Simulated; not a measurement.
# GePd: the cost of one run

Program: an electronic-structure code. Level of theory: DFT PBE, scalar-relativistic, plane waves, PAW, unless a step names another level. These are calculated values, not measurements.

5 further runs of the same task are left out: 1 that didn't finish, 4 set aside as unsound or not needed.

## Step 1: The system as given

Symmetry: Pnma, No. 62, orthorhombic system. The conventional cell has a = 5.876 Å, b = 3.556 Å, c = 6.347 Å, α = 90.00°, β = 90.00°, γ = 90.00°. Ge (site symmetry m) has 6 Pd at 2.52 to 2.68 Å as nearest neighbours. Around Pd (site symmetry m) lie 6 Ge at 2.52 to 2.68 Å.

Coordinates:

```xyz
8
Lattice="5.8761 0.0000 0.0000 0.0000 3.5561 0.0000 0.0000 0.0000 6.3468" Properties=species:S:1:pos:R:3 pbc="T T T"
Ge    4.7824    2.6671    2.6853
Ge    1.0937    0.8890    3.6615
Ge    1.8443    2.6671    0.4881
Ge    4.0318    0.8890    5.8587
Pd    5.8556    2.6671    5.1383
Pd    0.0205    0.8890    1.2085
Pd    2.9175    2.6671    4.3819
Pd    2.9586    0.8890    1.9649
```

It came out lowest among 20 distinct ends of the trial cells. At a tolerance of 0.05 Å it has space group Pnma (No. 62).

## Step 2: Tight relaxation for the response runs, on the response runs' mesh and smearing

Input file input.yaml:

```yaml
crystal:
  lattice:
    - [5.8760905855, 0.0, 0.0]
    - [0.0, 3.5561175065, 0.0]
    - [0.0, 0.0, 6.3467999944]
  atoms:
    - { symbol: Ge, position: [0.8138676701, 0.75, 0.4230926662] }
    - { symbol: Ge, position: [0.1861323299, 0.25, 0.5769073338] }
    - { symbol: Ge, position: [0.3138676701, 0.75, 0.0769073338] }
    - { symbol: Ge, position: [0.6861323299, 0.25, 0.9230926662] }
    - { symbol: Pd, position: [0.9965044598, 0.75, 0.8095901145] }
    - { symbol: Pd, position: [0.0034955402, 0.25, 0.1904098855] }
    - { symbol: Pd, position: [0.4965044598, 0.75, 0.6904098855] }
    - { symbol: Pd, position: [0.5034955402, 0.25, 0.3095901145] }
basis:
  ecutwfc: 420
kpoints:
  mp_grid: { grid: [6, 10, 6] }
hamiltonian:
  xc: pbe
scf:
  occupations: { method: gaussian, width: 0.1 }
output:
  forces: true
  stress: true
  eigenvalues: true
relax:
  adjacent_minimum: "off"
  f_tol: 0.001
  max_steps: 60
  cell: { stress_tol: 0.01 }
```

Command:

```bash
> dft run input.yaml --threads 3 --pin off --max-ram 7680MiB --backend cpu --events-out ev --progress --plain --runs-dir out
```

Q: Estimate wall time and peak memory on 3 threads of Arm Neoverse V1, shared host.

About 68 s, with a peak of 0.97 GiB.
